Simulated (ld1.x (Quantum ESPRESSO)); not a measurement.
**Pseudopotential generation for Tm: ultrasoft, PBEsol**

Task: generate the file, and judge it by its errors in other configurations, its logarithmic derivatives, its ghosts and its cutoff.

Program: ld1.x (Quantum ESPRESSO) 7.5. Reference atom: PBEsol, scalar-relativistic, spherical and spin-unpolarised. All values are calculated.

## 1. The atom and the settings

The settings as typed:

```
element                 : thulium (Tm, Z = 69)
type                    : ultrasoft
frozen core             : [Kr]
valence charge          : 33
reference configuration : 4d10 4f13 5s2 5p6 5d0 6s2 6p0
partial waves           : 5s (bound): rcut 1.70, rcutus 2.05 bohr; 6s (bound): rcut 1.70, rcutus 2.05 bohr; 5p (bound): rcut 1.95, rcutus 2.45 bohr; 6p (bound, empty): rcut 1.95, rcutus 2.45 bohr; 4d (bound): rcut 0.80, rcutus 0.95 bohr; 5d (bound, empty): rcut 0.80, rcutus 0.95 bohr; 4f (bound): rcut 1.10, rcutus 1.40 bohr; 4f channel at 0.1 Ry: rcut 1.10, rcutus 1.40 bohr
local potential         : all-electron potential smoothed inside 1.00 bohr (lloc = -1)
core correction         : Bessel-smoothed model core inside 0.85 bohr
augmentation charge     : built from norm-conserving waves at rcut, not smoothed further
```

The outer shells as boxes (Hund's rule for the drawing; the calculation is spin-unpolarised):

```
[Kr] core
4d [↑↓][↑↓][↑↓][↑↓][↑↓]
4f [↑↓][↑↓][↑↓][↑↓][↑↓][↑↓][↑ ]
5s [↑↓]
5p [↑↓][↑↓][↑↓]
5d [  ][  ][  ][  ][  ]
6s [↑↓]
6p [  ][  ][  ]
```

An earlier all-electron run gives the scale for the radii.

All-electron outer shells of the reference configuration (PBEsol, scalar-relativistic, ld1.x):

```tsv
shell	level (eV)	outermost node (bohr)	outermost maximum (bohr)
4s	-442.38	0.26	0.46
4p	-325.97	0.26	0.49
4d	-171.48	0.24	0.50
5s	-53.42	0.59	1.10
5p	-26.94	0.64	1.26
6s	-3.89	1.49	3.33
4f	-3.14	–	0.50
6p	-1.10	1.84	4.67
5d	-0.80	0.72	2.10
```

## 2. Generation

Input file Tm.in:

```
 &input
   title='Tm', zed=69., rel=1, dft='PBESOL', iswitch=3,
   config='[Xe] 4f13 5d0 6s2 6p0',
   nld=4, rlderiv=2.65, eminld=-15.0, emaxld=5.0, deld=0.04
 /
 &inputp
   pseudotype=3, tm=.true., lloc=-1, rcloc=1.00,
   nlcc=.true., new_core_ps=.true., rcore=0.85,
   file_pseudopw='Tm.UPF', file_wfcaegen='ae.wfc', file_wfcncgen='nc.wfc', file_beta='beta', file_chi='chi', file_wfcusgen='us.wfc'
 /
8
5S  1  0   2.00   0.00  1.70  2.05  0.0
6S  2  0   2.00   0.00  1.70  2.05  0.0
5P  2  1   6.00   0.00  1.95  2.45  0.0
6P  3  1   0.00   0.00  1.95  2.45  0.0
4D  3  2  10.00   0.00  0.80  0.95  0.0
5D  4  2   0.00   0.00  0.80  0.95  0.0
4F  4  3  13.00   0.00  1.10  1.40  0.0
4F  4  3   0.00   0.10  1.10  1.40  0.0
 &test
   configts(1)='4d10 4f13 5s2 5p6 5d0 6s2 6p0'
 /
```

The run is started by

```sh
$ ld1.x < Tm.in > Tm.out
```

What the program wrote to Tm.out (without the banner and most projector matrices):

```text
     Program LD1 v.7.5
     --------------------------- All-electron run ----------------------------

     Tm
     scalar relativistic calculation

     atomic number is 69.00
     dft =PBESOL   lsd =0 sic =0 latt =0  beta=0.20 tr2=1.0E-14
     Exchange-correlation= PBESOL
                           (   1   4  10   8   0   0   0)
     mesh =1269 r(mesh) = 101.07810 a.u. xmin = -7.00 dx = 0.01250
     1 Ry =  13.60569312 eV, c = 137.03599908

     n l     nl                  e(Ry)          e(Ha)          e(eV)
     1 0     1S 1( 2.00)     -4356.1639     -2178.0819    -59268.6290
     2 0     2S 1( 2.00)      -734.9716      -367.4858     -9999.7985
     2 1     2P 1( 6.00)      -648.9680      -324.4840     -8829.6601
     3 0     3S 1( 2.00)      -165.1639       -82.5819     -2247.1691
     3 1     3P 1( 6.00)      -139.1267       -69.5634     -1892.9157
     4 0     4S 1( 2.00)       -32.5141       -16.2571      -442.3770
     4 1     4P 1( 6.00)       -23.9586       -11.9793      -325.9733
     3 2     3D 1(10.00)      -106.9820       -53.4910     -1455.5644
     5 0     5S 1( 2.00)        -3.9264        -1.9632       -53.4213
     5 1     5P 1( 6.00)        -1.9798        -0.9899       -26.9362
     4 2     4D 1(10.00)       -12.6034        -6.3017      -171.4787
     4 3     4F 1(13.00)        -0.2306        -0.1153        -3.1375
     5 2     5D 1( 0.00)        -0.0590        -0.0295        -0.8029
     6 0     6S 1( 2.00)        -0.2860        -0.1430        -3.8919
     6 1     6P 1( 0.00)        -0.0808        -0.0404        -1.0987

     final scf error:  2.8E-15 reached in  34 iterations

     Etot =  -27126.386792 Ry,  -13563.193396 Ha, -369073.294224 eV

     Ekin =   29486.387552 Ry,   14743.193776 Ha,  401182.740335 eV
     Encl =  -66686.233853 Ry,  -33343.116926 Ha, -907312.433327 eV
     Eh   =   10635.161712 Ry,    5317.580856 Ha,  144698.746561 eV
     Exc  =    -561.702202 Ry,    -280.851101 Ha,   -7642.347793 eV

     normalization and overlap integrals

     s(1S/1S) =  1.000000  <r> =   0.0200  <r2> =    0.0005  r(max) =   0.0126
     s(2S/2S) =  1.000000  <r> =   0.0849  <r2> =    0.0085  r(max) =   0.0718
     s(2P/2P) =  1.000000  <r> =   0.0754  <r2> =    0.0069  r(max) =   0.0588
     s(3S/3S) =  1.000000  <r> =   0.2210  <r2> =    0.0558  r(max) =   0.2026
     s(3P/3P) =  1.000000  <r> =   0.2204  <r2> =    0.0563  r(max) =   0.2001
     s(4S/4S) =  1.000000  <r> =   0.4979  <r2> =    0.2800  r(max) =   0.4623
     s(4P/4P) =  1.000000  <r> =   0.5286  <r2> =    0.3180  r(max) =   0.4860
     s(3D/3D) =  1.000000  <r> =   0.1999  <r2> =    0.0469  r(max) =   0.1638
     s(5S/5S) =  1.000000  <r> =   1.2301  <r2> =    1.7066  r(max) =   1.0952
     s(5P/5P) =  1.000000  <r> =   1.4734  <r2> =    2.4817  r(max) =   1.2566
     s(4D/4D) =  1.000000  <r> =   0.5718  <r2> =    0.3798  r(max) =   0.4983
     s(4F/4F) =  1.000001  <r> =   0.8111  <r2> =    0.9287  r(max) =   0.4983
     s(5D/5D) =  1.000000  <r> =   3.7196  <r2> =   18.3534  r(max) =   2.0978
     s(6S/6S) =  1.000000  <r> =   3.9540  <r2> =   17.8552  r(max) =   3.3314
     s(6P/6P) =  1.000000  <r> =   5.8078  <r2> =   39.2421  r(max) =   4.6688

     ------------------------ End of All-electron run ------------------------

     --------------------- Generating US pseudopotential ---------------------

      Generating local potential from pseudized AE potential:
      Matching radius rcloc =   1.0000

      Local pseudo, rcloc= 0.991 Estimated cut-off energy=    25.34 Ry

      Computing core charge for nlcc:

       r > 0.85 : true rho core
      Core charge pseudized with two Bessel functions
      Integrated core pseudo-charge :   9.51

      Wfc   5S  rcut= 1.718  Using Troullier-Martins method
      Wfc-us  5S rcutus= 2.046  Estimated cut-off energy=    13.24 Ry

      Wfc   6S  rcut= 1.718  Using Troullier-Martins method
      Wfc-us  6S rcutus= 2.046  Estimated cut-off energy=    26.78 Ry

      Wfc   5P  rcut= 1.946  Using Troullier-Martins method
      Wfc-us  5P rcutus= 2.437  Estimated cut-off energy=    14.41 Ry

      Wfc   6P  rcut= 1.946  Using Troullier-Martins method
      Wfc-us  6P rcutus= 2.437  Estimated cut-off energy=    26.82 Ry

      Wfc   4D  rcut= 0.791  Using Troullier-Martins method
      Wfc-us  4D rcutus= 0.943  Estimated cut-off energy=   137.58 Ry

      Wfc   5D  rcut= 0.791  Using Troullier-Martins method
      Wfc-us  5D rcutus= 0.943  Estimated cut-off energy=   241.39 Ry

      Wfc   4F  rcut= 1.095  Using Troullier-Martins method
      Wfc-us  4F rcutus= 1.406  Estimated cut-off energy=    80.66 Ry

      Wfc   4F  rcut= 1.095  Using Troullier-Martins method
      Wfc-us  4F rcutus= 1.406  Estimated cut-off energy=    87.34 Ry

     ------------------- End of pseudopotential generation -------------------

     [... the all-electron block is printed once more ...]


     Computing logarithmic derivative in   2.64366

       Warning: n=3, l=1 expected 1 nodes, found 3
       Setting wfc to zero for this iteration
       (This warning will only be printed once per wavefunction)

       Zero norm: self consistency problem; state:  7 (l=  1, j=0.0)
     Computing logarithmic derivative in   2.64366
     Computing the partial wave expansion
     R is outside the sphere for l=    0 j= 0.00
     R is outside the sphere for l=    0 j= 0.00
     R is outside the sphere for l=    1 j= 0.00
     R is outside the sphere for l=    1 j= 0.00
     R is outside the sphere for l=    2 j= 0.00
     R is outside the sphere for l=    2 j= 0.00
     R is outside the sphere for l=    3 j= 0.00
     R is outside the sphere for l=    3 j= 0.00

     ---------------------- Testing the pseudopotential ----------------------

     Tm
     scalar relativistic calculation

     atomic number is 69.00   valence charge is 33.00
     dft =PBESOL   lsd =0 sic =0 latt =0  beta=0.20 tr2=1.0E-14
     mesh =1269 r(mesh) = 101.07810 xmin = -7.00 dx = 0.01250

     n l     nl             e AE (Ry)        e PS (Ry)    De AE-PS (Ry)
     3 2     4D   1(10.00)      -12.60345      -12.71321        0.10976  !
     4 3     4F   1(13.00)       -0.23060       -0.32197        0.09137  !
     1 0     5S   1( 2.00)       -3.92639       -4.00586        0.07946  !
     2 1     5P   1( 6.00)       -1.97978       -2.05454        0.07477  !
     4 2     5D   1( 0.00)       -0.05901       -0.03949       -0.01952  !
     2 0     6S   1( 2.00)       -0.28605       -0.26399       -0.02206  !
     3 1     6P   1( 0.00)       -0.08075       -0.08075        0.00000

     eps = 1.3E-15  iter = 16

     Etot =  -27126.386792 Ry,  -13563.193396 Ha, -369073.294224 eV
     Etotps = -1210.486044 Ry,    -605.243022 Ha,  -16469.501650 eV

     Ekin =     233.279179 Ry,     116.639590 Ha,    3173.924922 eV
     Encl =   -2706.594965 Ry,   -1353.297483 Ha,  -36825.100509 eV
     Ehrt =    1047.838499 Ry,     523.919250 Ha,   14256.569062 eV
     Ecxc =    -122.958731 Ry,     -61.479365 Ha,   -1672.938756 eV
     (Ecc =     -27.914205 Ry,     -13.957102 Ha,    -379.792102 eV)
     Epseu=     337.949973 Ry,     168.974987 Ha,    4598.043630 eV

     ---------------------- End of pseudopotential test ----------------------
```

Wall time 4.3 s (1 thread of Neoverse-V1, shared host). This counts the later configuration tests of the new file too.

Partial waves on a coarse radial grid (AE all-electron, PS pseudo):

```csv
r (bohr),6p AE,6p PS
0.123,0.0485,0.0146
0.245,0.0066,0.0555
0.368,-0.0901,0.1172
0.490,-0.0796,0.1893
0.613,-0.0079,0.2622
0.735,0.0696,0.3241
0.858,0.1289,0.3673
0.980,0.1628,0.3857
1.103,0.1740,0.3777
1.225,0.1668,0.3454
1.348,0.1459,0.2934
1.470,0.1161,0.2291
1.593,0.0802,0.1590
1.715,0.0413,0.0904
1.838,0.0007,0.0269
1.960,-0.0396,-0.0282
2.083,-0.0794,-0.0759
2.205,-0.1174,-0.1168
2.328,-0.1538,-0.1538
2.450,-0.1878,-0.1878
2.573,-0.2199,-0.2199
2.695,-0.2495,-0.2495
2.818,-0.2771,-0.2771
2.940,-0.3023,-0.3023
3.063,-0.3254,-0.3254
3.185,-0.3463,-0.3463
```

(Part 1 of 2 ends here.)
